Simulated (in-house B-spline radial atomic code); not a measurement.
**At⁺: a fraction of an electron moved 5p → 6p**

Aim: the energy of At⁺ as a fraction of an electron is moved 5p → 6p, to see how far it bends away from a straight line.

Program: in-house B-spline radial atomic code version 1. Level of theory: scalar-relativistic (spin-free one-electron X2C) M06-2X, spin-polarised, spherical fractional occupations, Fermi nucleus, basis-set limit. These are calculated values, not measurements, unless marked.

### 1 The system

```
element       : astatine (Z = 85)
charge        : +1
electrons     : 84
configuration : [Xe] 4f14 5d10 6s2 6p4
Hamiltonian   : scalar-relativistic (X2C)
nucleus       : Fermi, rms radius 5.539 fm
```

Outer shells as boxes (Hund's rule):

[Xe] 4f14 5d10 6s2 6p4
```
[Xe] core
4f [↑↓][↑↓][↑↓][↑↓][↑↓][↑↓][↑↓]
5d [↑↓][↑↓][↑↓][↑↓][↑↓]
6s [↑↓]
6p [↑↓][↑ ][↑ ]
```

Where spins are not typed, each open shell is filled with up spins first.

### 2 The start, at fraction 0

Input settings:

```ini
Z = 85
electrons = 84.0
configuration = [Xe] 4f14 5d10 6s2 6p4
hamiltonian = x2c
method = m062x
spin_polarised = True
nucleus = fermi
rms_radius = 5.539118752509976
mass_number = 210
atomic_mass = 209.987147423
speed_of_light = 137.035999084
```

Main fields of the result record, rounded:

```text
{
  "status": "converged",
  "scf [iteration, energy, orbital gradient]": [
    [1, -22875.761558, 0.287],
    [2, -22875.7936261, 0.00567],
    [3, -22875.7943015, 0.00377],
    [4, -22875.7943641, 0.00217],
    [5, -22875.7943985, 0.000349],
    [6, -22875.7944006, 5.42e-05],
    [7, -22875.7944007, 3.86e-05],
    [8, -22875.7944007, 3.87e-05],
    [9, -22875.7944007, 3.87e-06],
    [10, -22875.7944007, 7.65e-06],
    [11, -22875.7944007, 7.55e-06],
    [12, -22875.7944007, 7.08e-06],
    [13, -22875.7944007, 3.47e-06],
    [14, -22875.7944007, 5.03e-07]
  ],
  "energy [hartree]": {"total": -22875.7944007, "kinetic": 27004.6756995, "nuclear": -58198.1316216, "coulomb": 8740.97331731, "exact_exchange": -223.759254586, "xc": -199.552541298},
  "orbitals [hartree, bohr; first row names the columns]": [
    ["name", "occ", "eps", "<r>", "<r^2>", "<1/r>", "r_max"],
    ["1s up", 1.0, -3524.2999, 0.014398, 0.0002956, 121.19, 0.0082632],
    ["1s down", 1.0, -3524.297, 0.014398, 0.0002956, 121.19, 0.0082632],
    ["2s up", 1.0, -641.55135, 0.063398, 0.004829, 28.672, 0.054135],
    ["2s down", 1.0, -641.55016, 0.063398, 0.004829, 28.672, 0.054135],
    ["2p up", 3.0, -549.39301, 0.0581, 0.0041492, 22.306, 0.044768],
    ["2p down", 3.0, -549.39091, 0.0581, 0.0041492, 22.306, 0.044768],
    ["3s up", 1.0, -157.99491, 0.16547, 0.031474, 10.216, 0.15352],
    ["3s down", 1.0, -157.99276, 0.16547, 0.031474, 10.216, 0.15352],
    ["3p up", 3.0, -131.6078, 0.16754, 0.032677, 8.5572, 0.15373],
    ["3p down", 3.0, -131.6049, 0.16754, 0.032678, 8.5571, 0.15373],
    ["3d up", 5.0, -104.29124, 0.15279, 0.027327, 7.8451, 0.12542],
    ["3d down", 5.0, -104.29015, 0.15279, 0.027327, 7.8451, 0.12542],
    ["4s up", 1.0, -38.07469, 0.36381, 0.14962, 4.2804, 0.34421],
    ["4s down", 1.0, -38.071069, 0.36381, 0.14962, 4.2805, 0.34422],
    ["4p up", 3.0, -29.331596, 0.38759, 0.17091, 3.6723, 0.36295],
    ["4p down", 3.0, -29.326889, 0.3876, 0.17092, 3.6722, 0.36296],
    ["4d up", 5.0, -19.130288, 0.40655, 0.1907, 3.2667, 0.36862],
    ["4d down", 5.0, -19.12785, 0.40653, 0.19068, 3.2669, 0.36861],
    ["5s up", 1.0, -7.6834132, 0.78912, 0.69804, 1.8041, 0.73596],
    ["5s down", 1.0, -7.67673, 0.78901, 0.69768, 1.8039, 0.7363],
    ["5p up", 3.0, -5.0460782, 0.89399, 0.90113, 1.5172, 0.81569],
    ["5p down", 3.0, -5.0376042, 0.89308, 0.89854, 1.5178, 0.81612],
    ["4f up", 7.0, -8.0638527, 0.41743, 0.20659, 2.8832, 0.32709],
    ["4f down", 7.0, -8.0620588, 0.41745, 0.20661, 2.8831, 0.32709],
    ["5d up", 5.0, -1.9909128, 1.1287, 1.4634, 1.1664, 0.96818],
    ["5d down", 5.0, -1.9745499, 1.1146, 1.4215, 1.1786, 0.96454],
    ["6s up", 1.0, -1.2349537, 1.9241, 4.1579, 0.68043, 1.711],
    ["6s down", 1.0, -1.082134, 1.9035, 4.0871, 0.69383, 1.686],
    ["6p up", 3.0, -0.66142899, 2.4131, 6.5793, 0.52927, 2.0937],
    ["6p down", 1.0, -0.45220823, 2.6177, 7.8531, 0.4896, 2.1642]
  ],
  "sum_r [bohr^k]": {"-1": 715.3016, "1": 48.17146, "2": 63.74655}
}
```

Wall time 0.71 s (1 thread, shared host).

Meta-GGA runs start from a PBE run whose iterations are not counted.

### 3 0.125 electron moved 5p → 6p

Settings: those of step 2 with these lines changed.

```diff
@@ -2,3 +2,3 @@
 electrons = 84.0
-configuration = [Xe] 4f14 5d10 6s2 6p4
+configuration = [Kr] 4d10 4f14 5s2 5p5.875 5d10 6s2 6p4.125
 hamiltonian = x2c
```

Results of the run:

```text
{
  "status": "converged",
  "scf [iteration, energy, orbital gradient]": [
    [1, -22875.1897464, 0.287],
    [2, -22875.2207752, 0.00648],
    [3, -22875.2214042, 0.00348],
    [4, -22875.2214619, 0.00204],
    [5, -22875.2214951, 0.000389],
    [6, -22875.2214975, 7.47e-05],
    [7, -22875.2214976, 4.06e-05],
    [8, -22875.2214976, 4.13e-05],
    [9, -22875.2214976, 4.62e-06],
    [10, -22875.2214976, 8.18e-06],
    [11, -22875.2214976, 7.51e-06],
    [12, -22875.2214976, 7.02e-06],
    [13, -22875.2214976, 3.5e-06],
    [14, -22875.2214976, 7.15e-07]
  ],
  "energy [hartree]": {"total": -22875.2214976, "kinetic": 27004.0199487, "nuclear": -58193.604166, "coulomb": 8737.54347348, "exact_exchange": -223.660414523, "xc": -199.520339193},
  "orbitals [hartree, bohr; first row names the columns]": [
    ["name", "occ", "eps", "<r>"],
    ["1s up", 1.0, -3524.3533, 0.014398],
    ["1s down", 1.0, -3524.3489, 0.014398],
    ["2s up", 1.0, -641.60062, 0.063398],
    ["2s down", 1.0, -641.59846, 0.063398],
    ["2p up", 3.0, -549.44275, 0.0581],
    ["2p down", 3.0, -549.43927, 0.0581],
    ["3s up", 1.0, -158.04255, 0.16547],
    ["3s down", 1.0, -158.03905, 0.16547],
    ["3p up", 3.0, -131.65546, 0.16754],
    ["3p down", 3.0, -131.65096, 0.16754],
    ["3d up", 5.0, -104.3388, 0.15279],
    ["3d down", 5.0, -104.33686, 0.15279],
    ["4s up", 1.0, -38.121561, 0.36381],
    ["4s down", 1.0, -38.115209, 0.3638],
    ["4p up", 3.0, -29.378366, 0.38758],
    ["4p down", 3.0, -29.370337, 0.3876],
    ["4d up", 5.0, -19.176862, 0.40653],
    ["4d down", 5.0, -19.171894, 0.40649],
    ["4f up", 7.0, -8.1099573, 0.41737],
    ["4f down", 7.0, -8.1059231, 0.41733],
    ["5s up", 1.0, -7.7238479, 0.78861],
    ["5s down", 1.0, -7.7048592, 0.78857],
    ["5p up", 3.0, -5.0832444, 0.89294],
    ["5p down", 2.875, -5.0506341, 0.89254],
    ["5d up", 5.0, -2.0204094, 1.1248],
    ["5d down", 5.0, -1.9993768, 1.1128],
    ["6s up", 1.0, -1.2460046, 1.9157],
    ["6s down", 1.0, -1.1031639, 1.8975],
    ["6p up", 3.0, -0.66690823, 2.4008],
    ["6p down", 1.125, -0.46993151, 2.5792]
  ],
  "sum_r [bohr^k]": {"-1": 715.2485, "1": 48.25636, "2": 63.99132},
  "energy_minus_base [hartree]": 0.572903078
}
```

Run time: 0.64 s. Hardware: 1 thread, shared host.

energy_minus_base is the energy less that of the reference run.

### 4 0.25 electron moved 5p → 6p

Settings: those of step 3 with these lines changed.

```diff
@@ -2,3 +2,3 @@
 electrons = 84.0
-configuration = [Kr] 4d10 4f14 5s2 5p5.875 5d10 6s2 6p4.125
+configuration = [Kr] 4d10 4f14 5s2 5p5.75 5d10 6s2 6p4.25
 hamiltonian = x2c
```

Results of the run:

```text
{
  "status": "converged",
  "scf [iteration, energy, orbital gradient]": [
    [1, -22874.6186149, 0.287],
    [2, -22874.6486432, 0.00634],
    [3, -22874.6492237, 0.00294],
    [4, -22874.6492723, 0.00173],
    [5, -22874.649301, 0.000346],
    [6, -22874.6493033, 8.9e-05],
    [7, -22874.6493034, 4.24e-05],
    [8, -22874.6493034, 4.63e-05],
    [9, -22874.6493034, 6.1e-06],
    [10, -22874.6493034, 8.63e-06],
    [11, -22874.6493034, 7.39e-06],
    [12, -22874.6493034, 7.22e-06],
    [13, -22874.6493034, 4.41e-06],
    [14, -22874.6493034, 9.75e-07],
    [15, -22874.6493034, 4.14e-07]
  ],
  "energy [hartree]": {"total": -22874.6493034, "kinetic": 27003.3633842, "nuclear": -58189.105788, "coulomb": 8734.14778465, "exact_exchange": -223.566059922, "xc": -199.488624336},
  "orbitals [hartree, bohr; first row names the columns]": [
    ["name", "occ", "eps", "<r>"],
    ["1s up", 1.0, -3524.4063, 0.014398],
    ["1s down", 1.0, -3524.4005, 0.014398],
    ["2s up", 1.0, -641.64951, 0.063397],
    ["2s down", 1.0, -641.64636, 0.063397],
    ["2p up", 3.0, -549.49211, 0.0581],
    ["2p down", 3.0, -549.48726, 0.0581],
    ["3s up", 1.0, -158.0898, 0.16547],
    ["3s down", 1.0, -158.08495, 0.16547],
    ["3p up", 3.0, -131.70274, 0.16754],
    ["3p down", 3.0, -131.69665, 0.16754],
    ["3d up", 5.0, -104.38598, 0.15279],
    ["3d down", 5.0, -104.3832, 0.15279],
    ["4s up", 1.0, -38.168054, 0.3638],
    ["4s down", 1.0, -38.158972, 0.36379],
    ["4p up", 3.0, -29.424758, 0.38757],
    ["4p down", 3.0, -29.413409, 0.38759],
    ["4d up", 5.0, -19.223059, 0.40652],
    ["4d down", 5.0, -19.215552, 0.40644],
    ["4f up", 7.0, -8.155685, 0.41731],
    ["4f down", 7.0, -8.1493932, 0.41721],
    ["5s up", 1.0, -7.7638988, 0.78811],
    ["5s down", 1.0, -7.7327259, 0.78813],
    ["5p up", 3.0, -5.1200328, 0.8919],
    ["5p down", 2.75, -5.0634167, 0.89199],
    ["5d up", 5.0, -2.0495817, 1.1209],
    ["5d down", 5.0, -2.0238167, 1.111],
    ["6s up", 1.0, -1.2567652, 1.9076],
    ["6s down", 1.0, -1.1250131, 1.8931],
    ["6p up", 3.0, -0.67217448, 2.3888],
    ["6p down", 1.25, -0.48927735, 2.542]
  ],
  "sum_r [bohr^k]": {"-1": 715.1958, "1": 48.33678, "2": 64.205},
  "energy_minus_base [hartree]": 1.14509724
}
```

Wall time 0.74 s (1 thread, shared host).

### 5 0.375 electron moved 5p → 6p

Settings: those of step 4 with these lines changed.

```diff
@@ -2,3 +2,3 @@
 electrons = 84.0
-configuration = [Kr] 4d10 4f14 5s2 5p5.75 5d10 6s2 6p4.25
+configuration = [Kr] 4d10 4f14 5s2 5p5.625 5d10 6s2 6p4.375
 hamiltonian = x2c
```

Results of the run:

```text
{
  "status": "converged",
  "scf [iteration, energy, orbital gradient]": [
    [1, -22874.0482542, 0.287],
    [2, -22874.0774104, 0.00621],
    [3, -22874.0779478, 0.00229],
    [4, -22874.0779873, 0.00132],
    [5, -22874.0780107, 0.000321],
    [6, -22874.0780127, 0.000116],
    [7, -22874.0780128, 4.34e-05],
    [8, -22874.0780128, 5.28e-05],
    [9, -22874.0780128, 7.5e-06],
    [10, -22874.0780128, 9.17e-06],
    [11, -22874.0780128, 6.86e-06],
    [12, -22874.0780128, 7.31e-06],
    [13, -22874.0780128, 6.18e-06],
    [14, -22874.0780128, 9.55e-07],
    [15, -22874.0780128, 1.87e-07]
  ],
  "energy [hartree]": {"total": -22874.0780128, "kinetic": 27002.7066303, "nuclear": -58184.6305715, "coulomb": 8730.77981235, "exact_exchange": -223.476237996, "xc": -199.457646006},
  "orbitals [hartree, bohr; first row names the columns]": [
    ["name", "occ", "eps", "<r>"],
    ["1s up", 1.0, -3524.4591, 0.014398],
    ["1s down", 1.0, -3524.4517, 0.014398],
    ["2s up", 1.0, -641.69809, 0.063397],
    ["2s down", 1.0, -641.69396, 0.063397],
    ["2p up", 3.0, -549.54116, 0.0581],
    ["2p down", 3.0, -549.53495, 0.0581],
    ["3s up", 1.0, -158.13674, 0.16546],
    ["3s down", 1.0, -158.13054, 0.16547],
    ["3p up", 3.0, -131.74972, 0.16754],
    ["3p down", 3.0, -131.74203, 0.16754],
    ["3d up", 5.0, -104.43284, 0.15279],
    ["3d down", 5.0, -104.42923, 0.15279],
    ["4s up", 1.0, -38.214244, 0.3638],
    ["4s down", 1.0, -38.202435, 0.36379],
    ["4p up", 3.0, -29.470847, 0.38757],
    ["4p down", 3.0, -29.456182, 0.38758],
    ["4d up", 5.0, -19.268952, 0.4065],
    ["4d down", 5.0, -19.258901, 0.40639],
    ["4f up", 7.0, -8.2011101, 0.41724],
    ["4f down", 7.0, -8.1925451, 0.4171],
    ["5s up", 1.0, -7.8036386, 0.7876],
    ["5s down", 1.0, -7.7603992, 0.7877],
    ["5p up", 3.0, -5.1565169, 0.89087],
    ["5p down", 2.625, -5.0760323, 0.89144],
    ["5d up", 5.0, -2.0785083, 1.1172],
    ["5d down", 5.0, -2.0479874, 1.1092],
    ["6s up", 1.0, -1.267328, 1.8997],
    ["6s down", 1.0, -1.1471565, 1.8898],
    ["6p up", 3.0, -0.67731532, 2.377],
    ["6p down", 1.375, -0.5096527, 2.5073]
  ],
  "sum_r [bohr^k]": {"-1": 715.1433, "1": 48.41403, "2": 64.39771},
  "energy_minus_base [hartree]": 1.71638784
}
```

Run time: 0.64 s. Hardware: 1 thread, shared host.

### 6 0.5 electron moved 5p → 6p

Settings: those of step 5 with these lines changed.

```diff
@@ -2,3 +2,3 @@
 electrons = 84.0
-configuration = [Kr] 4d10 4f14 5s2 5p5.625 5d10 6s2 6p4.375
+configuration = [Kr] 4d10 4f14 5s2 5p5.5 5d10 6s2 6p4.5
 hamiltonian = x2c
```

Results of the run:

```text
{
  "status": "converged",
  "scf [iteration, energy, orbital gradient]": [
    [1, -22873.4787095, 0.287],
    [2, -22873.5071642, 0.00609],
    [3, -22873.5076685, 0.00172],
    [4, -22873.5077018, 0.00107],
    [5, -22873.5077215, 0.000405],
    [6, -22873.5077234, 0.000154],
    [7, -22873.5077235, 4.76e-05],
    [8, -22873.5077235, 5.9e-05],
    [9, -22873.5077236, 9.17e-06],
    [10, -22873.5077236, 8.94e-06],
    [11, -22873.5077236, 5.73e-06],
    [12, -22873.5077236, 6.22e-06],
    [13, -22873.5077236, 6.22e-06],
    [14, -22873.5077236, 5.02e-06],
    [15, -22873.5077236, 7.03e-07]
  ],
  "energy [hartree]": {"total": -22873.5077236, "kinetic": 27002.0503411, "nuclear": -58180.1722097, "coulomb": 8727.43257754, "exact_exchange": -223.39095498, "xc": -199.427477546},
  "orbitals [hartree, bohr; first row names the columns]": [
    ["name", "occ", "eps", "<r>"],
    ["1s up", 1.0, -3524.5116, 0.014398],
    ["1s down", 1.0, -3524.5028, 0.014398],
    ["2s up", 1.0, -641.74645, 0.063397],
    ["2s down", 1.0, -641.74134, 0.063397],
    ["2p up", 3.0, -549.58999, 0.058099],
    ["2p down", 3.0, -549.58242, 0.0581],
    ["3s up", 1.0, -158.18346, 0.16546],
    ["3s down", 1.0, -158.17591, 0.16547],
    ["3p up", 3.0, -131.79646, 0.16754],
    ["3p down", 3.0, -131.78719, 0.16754],
    ["3d up", 5.0, -104.47948, 0.15279],
    ["3d down", 5.0, -104.47504, 0.15279],
    ["4s up", 1.0, -38.260212, 0.36379],
    ["4s down", 1.0, -38.245681, 0.36378],
    ["4p up", 3.0, -29.516714, 0.38756],
    ["4p down", 3.0, -29.498734, 0.38758],
    ["4d up", 5.0, -19.314623, 0.40648],
    ["4d down", 5.0, -19.302021, 0.40635],
    ["4f up", 7.0, -8.2463141, 0.41718],
    ["4f down", 7.0, -8.2354612, 0.41698],
    ["5s up", 1.0, -7.8431439, 0.7871],
    ["5s down", 1.0, -7.7879529, 0.78729],
    ["5p up", 3.0, -5.1927728, 0.88984],
    ["5p down", 2.5, -5.0885697, 0.89088],
    ["5d up", 5.0, -2.1072682, 1.1135],
    ["5d down", 5.0, -2.0720421, 1.1074],
    ["6s up", 1.0, -1.2777834, 1.8919],
    ["6s down", 1.0, -1.1690024, 1.887],
    ["6p up", 3.0, -0.68241718, 2.3655],
    ["6p down", 1.5, -0.5303158, 2.4759]
  ],
  "sum_r [bohr^k]": {"-1": 715.0911, "1": 48.48944, "2": 64.57986},
  "energy_minus_base [hartree]": 2.28667711
}
```

Wall time 0.51 s (1 thread, shared host).

### 7 0.625 electron moved 5p → 6p

Settings: those of step 6 with these lines changed.

```diff
@@ -2,3 +2,3 @@
 electrons = 84.0
-configuration = [Kr] 4d10 4f14 5s2 5p5.5 5d10 6s2 6p4.5
+configuration = [Kr] 4d10 4f14 5s2 5p5.375 5d10 6s2 6p4.625
 hamiltonian = x2c
```

Results of the run:

```text
{
  "status": "converged",
  "scf [iteration, energy, orbital gradient]": [
    [1, -22872.9099851, 0.287],
    [2, -22872.9379053, 0.00598],
    [3, -22872.9383854, 0.00191],
    [4, -22872.9384153, 0.00128],
    [5, -22872.9384331, 0.000462],
    [6, -22872.9384348, 0.00017],
    [7, -22872.938435, 4.93e-05],
    [8, -22872.938435, 6.22e-05],
    [9, -22872.9384351, 1e-05],
    [10, -22872.9384351, 9e-06],
    [11, -22872.9384351, 4.88e-06],
    [12, -22872.9384351, 5.65e-06],
    [13, -22872.9384351, 6.12e-06],
    [14, -22872.9384351, 4.81e-06],
    [15, -22872.9384351, 5.58e-06],
    [16, -22872.9384351, 2.23e-06],
    [17, -22872.9384351, 2.62e-06],
    [18, -22872.9384351, 6.72e-07]
  ],
  "energy [hartree]": {"total": -22872.9384351, "kinetic": 27001.3949623, "nuclear": -58175.7258129, "coulomb": 8724.10061724, "exact_exchange": -223.310190234, "xc": -199.398011413},
  "orbitals [hartree, bohr; first row names the columns]": [
    ["name", "occ", "eps", "<r>"],
    ["1s up", 1.0, -3524.5639, 0.014398],
    ["1s down", 1.0, -3524.5537, 0.014398],
    ["2s up", 1.0, -641.79466, 0.063397],
    ["2s down", 1.0, -641.78858, 0.063397],
    ["2p up", 3.0, -549.63867, 0.058099],
    ["2p down", 3.0, -549.62974, 0.0581],
    ["3s up", 1.0, -158.23002, 0.16546],
    ["3s down", 1.0, -158.22113, 0.16546],
    ["3p up", 3.0, -131.84305, 0.16754],
    ["3p down", 3.0, -131.8322, 0.16754],
    ["3d up", 5.0, -104.52596, 0.15279],
    ["3d down", 5.0, -104.52071, 0.15279],
    ["4s up", 1.0, -38.306024, 0.36379],
    ["4s down", 1.0, -38.28878, 0.36377],
    ["4p up", 3.0, -29.562425, 0.38755],
    ["4p down", 3.0, -29.541129, 0.38757],
    ["4d up", 5.0, -19.360136, 0.40646],
    ["4d down", 5.0, -19.344977, 0.4063],
    ["4f up", 7.0, -8.2913609, 0.41712],
    ["4f down", 7.0, -8.2782065, 0.41686],
    ["5s up", 1.0, -7.8824733, 0.7866],
    ["5s down", 1.0, -7.8154389, 0.78689],
    ["5p up", 3.0, -5.2288578, 0.88883],
    ["5p down", 2.375, -5.1010948, 0.89034],
    ["5d up", 5.0, -2.1359196, 1.1099],
    ["5d down", 5.0, -2.0961122, 1.1055],
    ["6s up", 1.0, -1.2881946, 1.8844],
    ["6s down", 1.0, -1.1900843, 1.8842],
    ["6p up", 3.0, -0.68754022, 2.3542],
    ["6p down", 1.625, -0.55063393, 2.4481]
  ],
  "sum_r [bohr^k]": {"-1": 715.0389, "1": 48.56399, "2": 64.75913},
  "energy_minus_base [hartree]": 2.85596562
}
```

It took 0.59 s on 1 thread, shared host.

(Continued in part 2 of 2.)
